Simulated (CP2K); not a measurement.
# CH6AlFSSn (SMILES [CH3][Al]([F])[S][SnH3]): GFN2-xTB

Aim: the energy difference between two shapes of CH6AlFSSn at GFN2-xTB, from 2 runs. 

Program for the calculation: CP2K 2026.2.

2 further runs of the same task are left out: 1 that didn't finish, 1 set aside as unsound or not needed.

## (1) The structure to begin with

CH6AlFSSn: 11 atoms, total charge 0, spin state singlet. SMILES: `[CH3][Al]([F])[S][SnH3]`. The shape comes from a force field and isn't a relaxed structure. This is one conformer, not always the lowest.

Bond lengths: C1–Al2 1.947 Å, Al2–F3 1.768 Å, Al2–S4 2.276 Å, S4–Sn5 2.385 Å, C1–H6 1.185 Å, C1–H7 1.090 Å, C1–H8 1.085 Å, Sn5–H9 1.790 Å, Sn5–H10 1.719 Å, Sn5–H11 1.762 Å. Some angles: C1–Al2–F3 118.7°, C1–Al2–S4 122.9°, F3–Al2–S4 118.3°, Al2–S4–Sn5 92.2°, Al2–C1–H6 108.8°, Al2–C1–H7 112.2°, Al2–C1–H8 110.2°, S4–Sn5–H9 111.2°, S4–Sn5–H10 110.7°, S4–Sn5–H11 108.1°.

## (2) The energy at GFN2-xTB

File molecule.pdb:

```
HETATM    1 C    MOL A   1      -1.303  -1.118   1.329  1.00  0.00           C
HETATM    2 Al   MOL A   1       0.381  -1.242   0.359  1.00  0.00          AL
HETATM    3 F    MOL A   1       1.851  -1.642   1.257  1.00  0.00           F
HETATM    4 S    MOL A   1       0.559  -0.813  -1.869  1.00  0.00           S
HETATM    5 Sn   MOL A   1       0.825   1.527  -1.492  1.00  0.00          SN
HETATM    6 H    MOL A   1      -1.742  -0.026   1.193  1.00  0.00           H
HETATM    7 H    MOL A   1      -1.175  -1.285   2.399  1.00  0.00           H
HETATM    8 H    MOL A   1      -2.039  -1.780   0.886  1.00  0.00           H
HETATM    9 H    MOL A   1      -0.526   2.184  -0.518  1.00  0.00           H
HETATM   10 H    MOL A   1       0.945   2.372  -2.984  1.00  0.00           H
HETATM   11 H    MOL A   1       2.288   1.765  -0.539  1.00  0.00           H
END
```

File calc.inp:

```
&FORCE_EVAL
 METHOD QUICKSTEP
 &DFT
  CHARGE 0
  MULTIPLICITY 1
  &QS
   METHOD XTB
   EPS_DEFAULT 1.0E-10
   &XTB
    GFN_TYPE TBLITE
    &TBLITE
     METHOD GFN2
    &END TBLITE
    CHECK_ATOMIC_CHARGES F
   &END XTB
  &END QS
  # cluster boundary conditions
  &POISSON
   PERIODIC NONE
   POISSON_SOLVER ANALYTIC
  &END POISSON
  # SCF settings
  &SCF
   SCF_GUESS ATOMIC
   EPS_SCF 1.0E-07
   MAX_SCF 150
   ADDED_MOS 8
   &DIAGONALIZATION
    ALGORITHM STANDARD
   &END DIAGONALIZATION
   &MIXING
    METHOD DIRECT_P_MIXING
    ALPHA 0.4
   &END MIXING
  &END SCF
  &PRINT
   &MOMENTS
    PERIODIC F
    REFERENCE COM
    MAX_MOMENT 1
   &END MOMENTS
   &MO ON
    ENERGIES T
    OCCUPATION_NUMBERS T
    NDIGITS 6
    &EACH
     QS_SCF 0
    &END EACH
    ADD_LAST NUMERIC
   &END MO
   &HIRSHFELD OFF
   &END HIRSHFELD
  &END PRINT
 &END DFT
 &SUBSYS
  # vacuum box
  &CELL
   ABC [angstrom] 14.3 14.2 15.4
   PERIODIC NONE
  &END CELL
  &TOPOLOGY
   COORD_FILE_NAME molecule.pdb
   COORD_FILE_FORMAT PDB
   CONN_FILE_FORMAT OFF
   &CENTER_COORDINATES
   &END CENTER_COORDINATES
  &END TOPOLOGY
 &END SUBSYS
&END FORCE_EVAL
&GLOBAL
 PROJECT_NAME calc
 RUN_TYPE ENERGY
 PRINT_LEVEL MEDIUM
&END GLOBAL
```

Command:

```
$ OMP_NUM_THREADS=1 cp2k.psmp calc.inp > calc.out
```

The program printed:

```text
CP2K| version string:                                       CP2K version 2026.2
[...]
 GLOBAL| Method name                                                        CP2K
[...]
 GLOBAL| Run type                                                         ENERGY
[...]
                             - Atoms:                                         11
[...]
                             - Spherical basis functions:                     41
[...]
 Number of electrons:                                                         30
[...]
  *** SCF run converged in    21 steps ***
[...]
  Fermi energy:                                                -0.30147274551053
[...]
 TB_DIPOLE| Moment [Debye]         -2.29853971       1.96499361       0.40048518
 TB_DIPOLE| Derivative [a.u.]       0.00000000       0.00000000       0.00000000
[...]
 ENERGY| Total FORCE_EVAL ( QS ) energy [hartree]            -16.442779233093699
[...]
```

Run time: 0.48 s. Hardware: 1 thread of Arm Neoverse N1, shared host; peak memory 0.14 GiB.

## (3) The distorted shape

File molecule.pdb:

```
HETATM    1 C    MOL A   1      -1.180  -1.175   1.368  1.00  0.00           C
HETATM    2 Al   MOL A   1       0.487  -1.237   0.433  1.00  0.00          AL
HETATM    3 F    MOL A   1       1.913  -1.617   1.443  1.00  0.00           F
HETATM    4 S    MOL A   1       0.586  -0.705  -1.851  1.00  0.00           S
HETATM    5 Sn   MOL A   1       0.771   1.509  -1.351  1.00  0.00          SN
HETATM    6 H    MOL A   1      -1.843  -0.118   1.342  1.00  0.00           H
HETATM    7 H    MOL A   1      -1.278  -1.243   2.516  1.00  0.00           H
HETATM    8 H    MOL A   1      -2.049  -1.680   0.911  1.00  0.00           H
HETATM    9 H    MOL A   1      -0.591   2.134  -0.481  1.00  0.00           H
HETATM   10 H    MOL A   1       0.919   2.295  -3.079  1.00  0.00           H
HETATM   11 H    MOL A   1       2.482   1.954  -0.501  1.00  0.00           H
END
```

File molecule.inp:

```
&GLOBAL
  PROJECT molecule
  RUN_TYPE ENERGY
  PRINT_LEVEL MEDIUM
&END GLOBAL

&FORCE_EVAL
  METHOD Quickstep
  &DFT
    CHARGE 0
    MULTIPLICITY 1
    &QS
      METHOD XTB
      EPS_DEFAULT 1.0E-10
      &XTB
        GFN_TYPE TBLITE
        &TBLITE
          METHOD GFN2
        &END TBLITE
        CHECK_ATOMIC_CHARGES F
      &END XTB
    &END QS
    &POISSON
      PERIODIC NONE
      POISSON_SOLVER ANALYTIC
    &END POISSON
    &SCF
      SCF_GUESS ATOMIC
      EPS_SCF 1.0E-07
      MAX_SCF 150
      ADDED_MOS 8
      &DIAGONALIZATION
        ALGORITHM STANDARD
      &END DIAGONALIZATION
      &MIXING
        METHOD DIRECT_P_MIXING
        ALPHA 0.4
      &END MIXING
    &END SCF
    &PRINT
      &MOMENTS
        PERIODIC F
        REFERENCE COM
        MAX_MOMENT 1
      &END MOMENTS
      &MO ON
        ENERGIES T
        OCCUPATION_NUMBERS T
        NDIGITS 6
        &EACH
          QS_SCF 0
        &END EACH
        ADD_LAST NUMERIC
      &END MO
      &HIRSHFELD OFF
      &END HIRSHFELD
    &END PRINT
  &END DFT
  &SUBSYS
    &CELL
      ABC [angstrom] 14.5 14 15.6
      PERIODIC NONE
    &END CELL
    &TOPOLOGY
      COORD_FILE_NAME molecule.pdb
      COORD_FILE_FORMAT PDB
      CONN_FILE_FORMAT OFF
      &CENTER_COORDINATES
      &END CENTER_COORDINATES
    &END TOPOLOGY
  &END SUBSYS
&END FORCE_EVAL
```

Command:

```
$ OMP_NUM_THREADS=1 cp2k.psmp -i molecule.inp > molecule.out 2>&1
```

The program printed:

```text
CP2K| version string:                                       CP2K version 2026.2
[...]
 GLOBAL| Method name                                                        CP2K
[...]
 GLOBAL| Run type                                                         ENERGY
[...]
                             - Atoms:                                         11
[...]
                             - Spherical basis functions:                     41
[...]
 Number of electrons:                                                         30
[...]
  *** SCF run converged in    21 steps ***
[...]
  Fermi energy:                                                -0.31903688106768
[...]
 TB_DIPOLE| Moment [Debye]         -2.85808537       1.05778529       0.75807746
 TB_DIPOLE| Derivative [a.u.]       0.00000000       0.00000000       0.00000000
[...]
 ENERGY| Total FORCE_EVAL ( QS ) energy [hartree]            -16.402806614294505
[...]
```

Run time: 0.46 s. Hardware: 1 thread of Arm Neoverse N1, shared host; peak memory 0.14 GiB.

## (4) Summary of results

Level: GFN2-xTB.

| quantity | value |
| --- | --- |
| first shape: total energy | -16.44278 Eh |
| first shape: dipole moment (from atomic charges alone) | 3.05 D |
| first shape: HOMO energy | -10.71 eV |
| first shape: LUMO energy | -7.31 eV |
| first shape: HOMO–LUMO gap | 3.41 eV |
| distorted shape: total energy | -16.40281 Eh |
| distorted shape: dipole moment (from atomic charges alone) | 3.14 D |
| distorted shape: HOMO energy | -10.92 eV |
| distorted shape: LUMO energy | -7.79 eV |
| distorted shape: HOMO–LUMO gap | 3.14 eV |
| energy change with the atoms displaced | 1.088 eV |

**Reading.** With the atoms displaced the energy rises by 1.09 eV (25 kcal/mol). The first shape isn't relaxed at this level, so the change isn't measured from a minimum. The dipole (first shape) comes from point charges on the atoms alone, without atomic dipoles, so it is partial. The dipole (distorted shape) comes from point charges on the atoms alone, without atomic dipoles, so it is partial.
